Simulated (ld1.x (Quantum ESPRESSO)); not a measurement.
# Pseudopotential generation for rhodium: ultrasoft, PBE

Do these settings give a usable potential? It is generated, then checked for transferability, scattering, ghosts and hardness.

Method: ld1.x (Quantum ESPRESSO) 7.5, PBE, scalar-relativistic.

### Step 1. The design

Typed settings, in words:

```json
{
  "element": "rhodium (Rh, Z = 45)",
  "type": "ultrasoft",
  "frozen core": "[Ar] 3d10",
  "valence charge": "17",
  "reference configuration": "4s2 4p6 4d8 5s1 5p0",
  "partial waves": "4s (bound): rcut 1.45, rcutus 1.60 bohr; 5s (bound): rcut 1.45, rcutus 1.60 bohr; 4p (bound): rcut 1.45, rcutus 1.80 bohr; 5p (bound, empty): rcut 1.45, rcutus 1.80 bohr; 4d (bound): rcut 1.75, rcutus 2.05 bohr; 4d channel at -0.05 Ry: rcut 1.75, rcutus 2.05 bohr",
  "local potential": "all-electron potential smoothed inside 1.85 bohr (lloc = -1)",
  "core correction": "a·sin(br)/r model core, default radius (core density twice the valence density)",
  "augmentation charge": "PSQ, inside the norm-conserving radii"
}
```

The nodes and maxima of the atom's own shells, from an earlier all-electron run, set the scale for the radii.

All-electron outer shells of the reference configuration (PBE, scalar-relativistic, ld1.x):

| shell | level (eV) | outermost node (bohr) | outermost maximum (bohr) |
| --- | --- | --- | --- |
| 3p | -482.86 | 0.15 | 0.34 |
| 3d | -300.61 | – | 0.29 |
| 4s | -82.49 | 0.47 | 0.88 |
| 4p | -50.42 | 0.47 | 0.94 |
| 4d | -5.94 | 0.46 | 1.14 |
| 5s | -4.30 | 1.19 | 2.63 |
| 5p | -0.85 | 1.35 | 3.93 |

### Step 2. Generation

Input file Rh.in:

```
 &input
   title='Rh', zed=45., rel=1, dft='PBE', iswitch=3,
   config='[Kr] 4d8 5s1 5p0',
   nld=3, rlderiv=2.25, eminld=-8.0, emaxld=5.0, deld=0.04
 /
 &inputp
   pseudotype=3, tm=.true., lloc=-1, rcloc=1.85,
   nlcc=.true.,
   which_augfun='PSQ', rmatch_augfun_nc=.true.,
   file_pseudopw='Rh.UPF', file_wfcaegen='ae.wfc', file_wfcncgen='nc.wfc', file_beta='beta', file_chi='chi', file_wfcusgen='us.wfc'
 /
6
4S  1  0   2.00   0.00  1.45  1.60  0.0
5S  2  0   1.00   0.00  1.45  1.60  0.0
4P  2  1   6.00   0.00  1.45  1.80  0.0
5P  3  1   0.00   0.00  1.45  1.80  0.0
4D  3  2   8.00   0.00  1.75  2.05  0.0
4D  3  2   0.00  -0.05  1.75  2.05  0.0
 &test
   configts(1)='4s2 4p6 4d8 5s1 5p0'
 /
```

Run with:

```bash
$ ld1.x < Rh.in > Rh.out
```

What the program wrote to Rh.out (without the banner and most projector matrices):

```text
     Program LD1 v.7.5
     --------------------------- All-electron run ----------------------------

     Rh
     scalar relativistic calculation

     atomic number is 45.00
     dft =PBE   lsd =0 sic =0 latt =0  beta=0.20 tr2=1.0E-14
     Exchange-correlation= PBE
                           (   1   4   3   4   0   0   0)
     mesh =1233 r(mesh) =  98.82371 a.u. xmin = -7.00 dx = 0.01250
     1 Ry =  13.60569312 eV, c = 137.03599908

     n l     nl                  e(Ry)          e(Ha)          e(eV)
     1 0     1S 1( 2.00)     -1693.3289      -846.6645    -23038.9134
     2 0     2S 1( 2.00)      -245.4905      -122.7453     -3340.0684
     2 1     2P 1( 6.00)      -220.0045      -110.0023     -2993.3141
     3 0     3S 1( 2.00)       -43.8678       -21.9339      -596.8524
     3 1     3P 1( 6.00)       -35.4892       -17.7446      -482.8551
     4 0     4S 1( 2.00)        -6.0632        -3.0316       -82.4943
     4 1     4P 1( 6.00)        -3.7058        -1.8529       -50.4205
     3 2     3D 1(10.00)       -22.0941       -11.0470      -300.6054
     4 2     4D 1( 8.00)        -0.4366        -0.2183        -5.9401
     5 0     5S 1( 1.00)        -0.3160        -0.1580        -4.3000
     5 1     5P 1( 0.00)        -0.0625        -0.0313        -0.8508

     final scf error:  2.7E-15 reached in  34 iterations

     Etot =   -9568.237170 Ry,   -4784.118585 Ha, -130182.498656 eV

     Ekin =    9909.476171 Ry,    4954.738085 Ha,  134825.291786 eV
     Encl =  -23095.705631 Ry,  -11547.852816 Ha, -314233.083280 eV
     Eh   =    3894.991096 Ry,    1947.495548 Ha,   52994.053563 eV
     Exc  =    -276.998804 Ry,    -138.499402 Ha,   -3768.760725 eV

     normalization and overlap integrals

     s(1S/1S) =  1.000000  <r> =   0.0326  <r2> =    0.0014  r(max) =   0.0211
     s(2S/2S) =  1.000000  <r> =   0.1419  <r2> =    0.0237  r(max) =   0.1201
     s(2P/2P) =  1.000000  <r> =   0.1237  <r2> =    0.0187  r(max) =   0.0959
     s(3S/3S) =  1.000000  <r> =   0.3906  <r2> =    0.1746  r(max) =   0.3520
     s(3P/3P) =  1.000000  <r> =   0.3905  <r2> =    0.1772  r(max) =   0.3433
     s(4S/4S) =  1.000000  <r> =   0.9803  <r2> =    1.0896  r(max) =   0.8766
     s(4P/4P) =  1.000000  <r> =   1.0819  <r2> =    1.3435  r(max) =   0.9449
     s(3D/3D) =  1.000000  <r> =   0.3704  <r2> =    0.1640  r(max) =   0.2918
     s(4D/4D) =  1.000000  <r> =   1.5921  <r2> =    3.1759  r(max) =   1.1398
     s(5S/5S) =  1.000000  <r> =   3.3065  <r2> =   12.7169  r(max) =   2.6336
     s(5P/5P) =  1.000000  <r> =   5.3143  <r2> =   34.1679  r(max) =   3.9288

     ------------------------ End of All-electron run ------------------------

     --------------------- Generating US pseudopotential ---------------------

      Generating local potential from pseudized AE potential:
      Matching radius rcloc =   1.8500

      Local pseudo, rcloc= 1.856 Estimated cut-off energy=     7.35 Ry

      Computing core charge for nlcc:

       r > 0.64 : true rho core
       r < 0.64 : rho core = a sin(br)/r    a=  36.24  b=   4.22

      Integrated core pseudo-charge :   6.98
      Wfc-us  4S rcutus= 1.597  Estimated cut-off energy=    21.61 Ry
      Wfc-us  5S rcutus= 1.597  Estimated cut-off energy=    43.54 Ry
      Wfc-us  4P rcutus= 1.810  Estimated cut-off energy=    26.25 Ry
      Wfc-us  5P rcutus= 1.810  Estimated cut-off energy=    48.80 Ry
      Wfc-us  4D rcutus= 2.051  Estimated cut-off energy=    27.75 Ry
      Wfc-us  4D rcutus= 2.051  Estimated cut-off energy=    30.65 Ry

     Q pseudized with Bessel functions
     Expected ecutrho=     156.6255 due to l1=  1   l2=  2

     ------------------- End of pseudopotential generation -------------------

     [... the all-electron block is printed once more ...]


     Computing logarithmic derivative in   2.25265
     Computing logarithmic derivative in   2.25265
     Computing the partial wave expansion
     R is outside the sphere for l=    0 j= 0.00
     R is outside the sphere for l=    0 j= 0.00
     R is outside the sphere for l=    1 j= 0.00
     R is outside the sphere for l=    1 j= 0.00
     R is outside the sphere for l=    2 j= 0.00
     R is outside the sphere for l=    2 j= 0.00

     ---------------------- Testing the pseudopotential ----------------------

     Rh
     scalar relativistic calculation

     atomic number is 45.00   valence charge is 17.00
     dft =PBE   lsd =0 sic =0 latt =0  beta=0.20 tr2=1.0E-14
     mesh =1233 r(mesh) =  98.82371 xmin = -7.00 dx = 0.01250

     n l     nl             e AE (Ry)        e PS (Ry)    De AE-PS (Ry)
     1 0     4S   1( 2.00)       -6.06322       -6.06320       -0.00002
     2 1     4P   1( 6.00)       -3.70584       -3.70583       -0.00001
     3 2     4D   1( 8.00)       -0.43659       -0.43658       -0.00000
     2 0     5S   1( 1.00)       -0.31604       -0.31604       -0.00001
     3 1     5P   1( 0.00)       -0.06254       -0.06254        0.00000

     eps = 5.9E-15  iter =  6

     Etot =   -9568.237170 Ry,   -4784.118585 Ha, -130182.498656 eV
     Etotps =  -240.927989 Ry,    -120.463994 Ha,   -3277.992282 eV

     Ekin =      53.016569 Ry,      26.508284 Ha,     721.327162 eV
     Encl =    -440.457596 Ry,    -220.228798 Ha,   -5992.730890 eV
     Ehrt =     189.438208 Ry,      94.719104 Ha,    2577.438124 eV
     Ecxc =     -44.657344 Ry,     -22.328672 Ha,    -607.594124 eV
     (Ecc =     -19.173276 Ry,      -9.586638 Ha,    -260.865710 eV)
     Epseu=       1.732175 Ry,       0.866088 Ha,      23.567446 eV

     ---------------------- End of pseudopotential test ----------------------
```

Wall time 2 s (1 thread of Neoverse-V1, shared host). This counts the later configuration tests of the new file too.

All-electron and pseudo partial waves u(r) = r·R(r), from the program's wave files:

```csv
r (bohr),5s AE,5s PS
0.103,-0.1091,-0.1721
0.205,0.0888,-0.3248
0.308,0.1662,-0.4461
0.410,0.0629,-0.5231
0.513,-0.0899,-0.5528
0.615,-0.2066,-0.5361
0.718,-0.2631,-0.4796
0.820,-0.2615,-0.3942
0.923,-0.2161,-0.2900
1.025,-0.1435,-0.1797
1.128,-0.0558,-0.0697
1.230,0.0357,0.0324
1.332,0.1252,0.1255
1.435,0.2097,0.2102
1.538,0.2860,0.2860
1.640,0.3524,0.3524
1.743,0.4103,0.4103
1.845,0.4586,0.4586
1.948,0.4991,0.4991
2.050,0.5314,0.5314
2.153,0.5571,0.5571
2.255,0.5764,0.5764
2.358,0.5903,0.5903
2.460,0.5993,0.5993
2.562,0.6041,0.6041
2.665,0.6053,0.6053
```

### Step 3. Transferability test

Input file Rh.test.in:

```
 &input
   title='Rh', zed=45., rel=1, dft='PBE', iswitch=2,
   config='[Kr] 4d8 5s1 5p0'
 /
 &test
   file_pseudo='Rh.UPF', nconf=8,
   configts(1)='4s2 4p6 4d8 5s1 5p0',
   configts(2)='4s2 4p6 4d8 5s0 5p0',
   configts(3)='4s2 4p6 4d7 5s0 5p0',
   configts(4)='4s2 4p6 4d6 5s0 5p0',
   configts(5)='4s2 4p6 4d7 5s1 5p0',
   configts(6)='4s2 4p6 4d7 5s1 5p1',
   configts(7)='4s2 4p5 4d8 5s1 5p0',
   configts(8)='4s2 4p6 4d9 5s0 5p0'
 /
```

Run with:

```bash
$ ld1.x < Rh.test.in > Rh.test.out
```

Rh.test.out, the pseudopotential blocks:

```text
     ---------------------- Testing the pseudopotential ----------------------

     Rh
     scalar relativistic calculation

     atomic number is 45.00   valence charge is 17.00
     dft =PBE   lsd =0 sic =0 latt =0  beta=0.20 tr2=1.0E-14
     mesh =1233 r(mesh) =  98.82371 xmin = -7.00 dx = 0.01250

     n l     nl             e AE (Ry)        e PS (Ry)    De AE-PS (Ry)
     1 0     4S   1( 2.00)       -6.06322       -6.06320       -0.00002
     2 1     4P   1( 6.00)       -3.70584       -3.70583       -0.00001
     3 2     4D   1( 8.00)       -0.43659       -0.43658       -0.00000
     2 0     5S   1( 1.00)       -0.31604       -0.31604       -0.00001
     3 1     5P   1( 0.00)       -0.06254       -0.06254        0.00000

     eps = 5.9E-15  iter =  6

     Etot =   -9568.237171 Ry,   -4784.118586 Ha, -130182.498677 eV
     Etotps =  -240.927989 Ry,    -120.463994 Ha,   -3277.992282 eV

     Ekin =      53.016569 Ry,      26.508284 Ha,     721.327162 eV
     Encl =    -440.457596 Ry,    -220.228798 Ha,   -5992.730890 eV
     Ehrt =     189.438208 Ry,      94.719104 Ha,    2577.438124 eV
     Ecxc =     -44.657344 Ry,     -22.328672 Ha,    -607.594124 eV
     (Ecc =     -19.173276 Ry,      -9.586638 Ha,    -260.865710 eV)
     Epseu=       1.732175 Ry,       0.866088 Ha,      23.567446 eV

     ---------------------- End of pseudopotential test ----------------------

     ---------------------- Testing the pseudopotential ----------------------

     Rh
     [...]
     n l     nl             e AE (Ry)        e PS (Ry)    De AE-PS (Ry)
     1 0     4S   1( 2.00)       -6.62848       -6.63026        0.00177
     2 1     4P   1( 6.00)       -4.27358       -4.27332       -0.00027
     3 2     4D   1( 8.00)       -0.99835       -0.99784       -0.00051
     2 0     5S   1( 0.00)       -0.79233       -0.79301        0.00069
     3 1     5P   1( 0.00)       -0.45522       -0.45445       -0.00077

     eps = 4.4E-16  iter = 11

     Etot =   -9567.688836 Ry,   -4783.844418 Ha, -130175.038199 eV
     Etotps =  -240.379280 Ry,    -120.189640 Ha,   -3270.526717 eV
     dEtot_ae =       0.548335 Ry
     dEtot_ps =       0.548709 Ry,   Delta E=      -0.000374 Ry

     [...]
     ---------------------- End of pseudopotential test ----------------------

     ---------------------- Testing the pseudopotential ----------------------

     Rh
     [...]
     n l     nl             e AE (Ry)        e PS (Ry)    De AE-PS (Ry)
     1 0     4S   1( 2.00)       -7.60381       -7.59596       -0.00785  !
     2 1     4P   1( 6.00)       -5.23634       -5.23235       -0.00399
     3 2     4D   1( 7.00)       -1.89203       -1.89123       -0.00080
     2 0     5S   1( 0.00)       -1.44603       -1.44561       -0.00042
     3 1     5P   1( 0.00)       -1.01309       -1.01617        0.00308

     eps = 7.2E-15  iter =  9

     Etot =   -9566.254826 Ry,   -4783.127413 Ha, -130155.527503 eV
     Etotps =  -238.945520 Ry,    -119.472760 Ha,   -3251.019412 eV
     dEtot_ae =       1.982345 Ry
     dEtot_ps =       1.982469 Ry,   Delta E=      -0.000125 Ry

     [...]
     ---------------------- End of pseudopotential test ----------------------

     ---------------------- Testing the pseudopotential ----------------------

     Rh
     [...]
     n l     nl             e AE (Ry)        e PS (Ry)    De AE-PS (Ry)
     1 0     4S   1( 2.00)       -8.71237       -8.68797       -0.02440  !
     2 1     4P   1( 6.00)       -6.32630       -6.31182       -0.01448  !
     3 2     4D   1( 6.00)       -2.90402       -2.89710       -0.00692  !
     2 0     5S   1( 0.00)       -2.18179       -2.17827       -0.00353
     3 1     5P   1( 0.00)       -1.66334       -1.67625        0.01291  !

     eps = 5.6E-15  iter =  9

     Etot =   -9563.865762 Ry,   -4781.932881 Ha, -130123.022630 eV
     Etotps =  -236.559539 Ry,    -118.279770 Ha,   -3218.556495 eV
     dEtot_ae =       4.371409 Ry
     dEtot_ps =       4.368450 Ry,   Delta E=       0.002959 Ry

     [...]
     ---------------------- End of pseudopotential test ----------------------

     ---------------------- Testing the pseudopotential ----------------------

     Rh
     [...]
     n l     nl             e AE (Ry)        e PS (Ry)    De AE-PS (Ry)
     1 0     4S   1( 2.00)       -6.92422       -6.91640       -0.00783  !
     2 1     4P   1( 6.00)       -4.55651       -4.55458       -0.00193
     3 2     4D   1( 7.00)       -1.22684       -1.22776        0.00092
     2 0     5S   1( 1.00)       -0.89115       -0.89025       -0.00089
     3 1     5P   1( 0.00)       -0.52302       -0.52634        0.00332

     eps = 1.9E-15  iter = 13

     Etot =   -9567.419378 Ry,   -4783.709689 Ha, -130171.372032 eV
     Etotps =  -240.109526 Ry,    -120.054763 Ha,   -3266.856528 eV
     dEtot_ae =       0.817793 Ry
     dEtot_ps =       0.818463 Ry,   Delta E=      -0.000670 Ry

     [...]
     ---------------------- End of pseudopotential test ----------------------

     ---------------------- Testing the pseudopotential ----------------------

     Rh
     [...]
     n l     nl             e AE (Ry)        e PS (Ry)    De AE-PS (Ry)
     1 0     4S   1( 2.00)       -6.45106       -6.44227       -0.00879  !
     2 1     4P   1( 6.00)       -4.08260       -4.07725       -0.00535  !
     3 2     4D   1( 7.00)       -0.75514       -0.75294       -0.00220
     2 0     5S   1( 1.00)       -0.46857       -0.46780       -0.00077
     3 1     5P   1( 1.00)       -0.15402       -0.15449        0.00047

     eps = 5.5E-15  iter = 13

     Etot =   -9567.750666 Ry,   -4783.875333 Ha, -130175.879442 eV
     Etotps =  -240.442394 Ry,    -120.221197 Ha,   -3271.385421 eV
     dEtot_ae =       0.486505 Ry
     dEtot_ps =       0.485595 Ry,   Delta E=       0.000909 Ry

     [...]
     ---------------------- End of pseudopotential test ----------------------

     ---------------------- Testing the pseudopotential ----------------------

     Rh
     [...]
     n l     nl             e AE (Ry)        e PS (Ry)    De AE-PS (Ry)
     1 0     4S   1( 2.00)       -7.03611       -7.01759       -0.01851  !
     2 1     4P   1( 5.00)       -4.65642       -4.64628       -0.01014  !
     3 2     4D   1( 8.00)       -1.29264       -1.29019       -0.00245
     2 0     5S   1( 1.00)       -0.90178       -0.90069       -0.00109
     3 1     5P   1( 0.00)       -0.52739       -0.53144        0.00405

     eps = 5.8E-15  iter = 16

     Etot =   -9564.074649 Ry,   -4782.037324 Ha, -130125.864680 eV
     Etotps =  -236.767797 Ry,    -118.383898 Ha,   -3221.389981 eV
     dEtot_ae =       4.162522 Ry
     dEtot_ps =       4.160192 Ry,   Delta E=       0.002330 Ry

     [...]
     ---------------------- End of pseudopotential test ----------------------

     ---------------------- Testing the pseudopotential ----------------------

     Rh
     [...]
     n l     nl             e AE (Ry)        e PS (Ry)    De AE-PS (Ry)
     1 0     4S   1( 2.00)       -5.83660       -5.84349        0.00690  !
     2 1     4P   1( 6.00)       -3.48754       -3.48814        0.00060
     3 2     4D   1( 9.00)       -0.26411       -0.26241       -0.00170
     2 0     5S   1( 0.00)       -0.24695       -0.24808        0.00113
     3 1     5P   1( 0.00)       -0.03033       -0.02994       -0.00039

     eps = 8.1E-15  iter = 12

     Etot =   -9568.304006 Ry,   -4784.152003 Ha, -130183.408011 eV
     Etotps =  -240.993211 Ry,    -120.496606 Ha,   -3278.879676 eV
     dEtot_ae =      -0.066835 Ry
     dEtot_ps =      -0.065222 Ry,   Delta E=      -0.001613 Ry

     [...]
     ---------------------- End of pseudopotential test ----------------------
```

Excitation and ionisation energies from 4s2 4p6 4d8 5s1 5p0, with the error of the potential.

```csv
valence configuration,charge,ΔE all-electron (eV),error AE − PS (meV)
4s2 4p6 4d8 5s0 5p0,+1,7.460,-5.1
4s2 4p6 4d7 5s0 5p0,+2,26.971,-1.7
4s2 4p6 4d6 5s0 5p0,+3,59.476,+40
4s2 4p6 4d7 5s1 5p0,+1,11.127,-9.1
4s2 4p6 4d7 5s1 5p1,0,6.619,+12
4s2 4p5 4d8 5s1 5p0,+1,56.634,+32
4s2 4p6 4d9 5s0 5p0,0,-0.909,-22
```

### Step 4. Does it scatter like the atom?

Taken from the files of the generation run. The phase is arctan(r·u′/u) with u = r·R, unwrapped, with energies in Ry. A pole is an energy at which the radial function vanishes at the test radius. The pseudo phase is shifted by a multiple of π to meet the all-electron one at the reference energy. Levels narrower than the energy grid can be missing from the poles. Left out: s, where the overlap operator is not positive , so their phases aren't trusted. The last column is the largest difference on the grid between −1 and +1 Ry.

| channel | radius (bohr) | reference (Ry) | poles AE | poles PS | window around the reference with phases within 0.05 rad (Ry) | largest difference near zero (rad) |
| --- | --- | --- | --- | --- | --- | --- |
| p | 2.25 | -0.06 | -3.56 | -3.56, 4.24 | below 1.4 | 0.012 |
| d | 2.25 | -0.44 | 0.19 | 0.19 | the whole range | 0.000 |

Phases (rad) along the scan:

```csv
E (Ry),p AE,p PS,d AE,d PS
-8.00,1.402,1.401,1.413,1.413
-7.52,1.395,1.394,1.408,1.408
-7.04,1.387,1.387,1.403,1.403
-6.56,1.378,1.377,1.397,1.397
-6.08,1.367,1.366,1.389,1.389
-5.60,1.352,1.351,1.381,1.381
-5.12,1.331,1.330,1.372,1.372
-4.64,1.293,1.292,1.361,1.361
-4.16,1.173,1.172,1.349,1.349
-3.68,-1.397,-1.397,1.333,1.333
-3.20,-1.712,-1.713,1.312,1.312
-2.72,-1.773,-1.774,1.284,1.284
-2.24,-1.812,-1.813,1.244,1.244
-1.76,-1.851,-1.851,1.175,1.175
-1.28,-1.895,-1.895,1.021,1.021
-0.80,-1.952,-1.953,0.371,0.370
-0.32,-2.035,-2.035,-1.211,-1.211
0.16,-2.168,-2.169,-1.560,-1.560
0.64,-2.413,-2.417,-1.685,-1.685
1.12,-2.899,-2.926,-1.766,-1.766
1.60,-3.601,-3.665,-1.842,-1.843
2.08,-4.083,-4.149,-1.935,-1.935
2.56,-4.326,-4.388,-2.071,-2.073
3.04,-4.458,-4.521,-2.320,-2.322
3.52,-4.541,-4.611,-2.840,-2.845
4.00,-4.597,-4.680,-3.615,-3.618
4.48,-4.639,-4.745,-4.105,-4.105
4.96,-4.673,-4.817,-4.336,-4.335
```

### Step 5. Plane-wave convergence, by spherical Bessel functions

A separate test, outside the generator: the pseudo-atom's Hamiltonian at the reference potential is diagonalised in spherical Bessel functions j_l(qr) that vanish at 20 bohr, with q² up to the cutoff.

No cutoffs are read. The overlap operator is not positive in s (lowest eigenvalue -0.053), so the test is not defined there. The ghost test is not conclusive.

### Step 6. Results

```
                                                quantity                             value
                                                 cutoffs                    not determined
                                            bound ghosts                    not determined
                            largest test error (AE − PS)  +40 meV, for 4s2 4p6 4d6 5s0 5p0
largest phase difference near zero energy, channels read                         0.012 rad
         lowest eigenvalue of the overlap (Bessel basis)                        -0.053 (s)
               density cutoff estimated by the generator                            157 Ry
```

The overlap operator is not positive definite in s, so a plane-wave run would break down once the basis is large enough. The worst unpolarised test, 4s2 4p6 4d6 5s0 5p0, is off by 40 meV on 59.5 eV; by total energies transferability rates as fair. That test lies far up in energy; among those under 40 eV, nearer to bonding, the largest error is 22 meV. No cutoffs are read. Ghosts could not be judged. Near zero energy the phases of the channels with partial waves that could be evaluated agree within 0.012 rad.
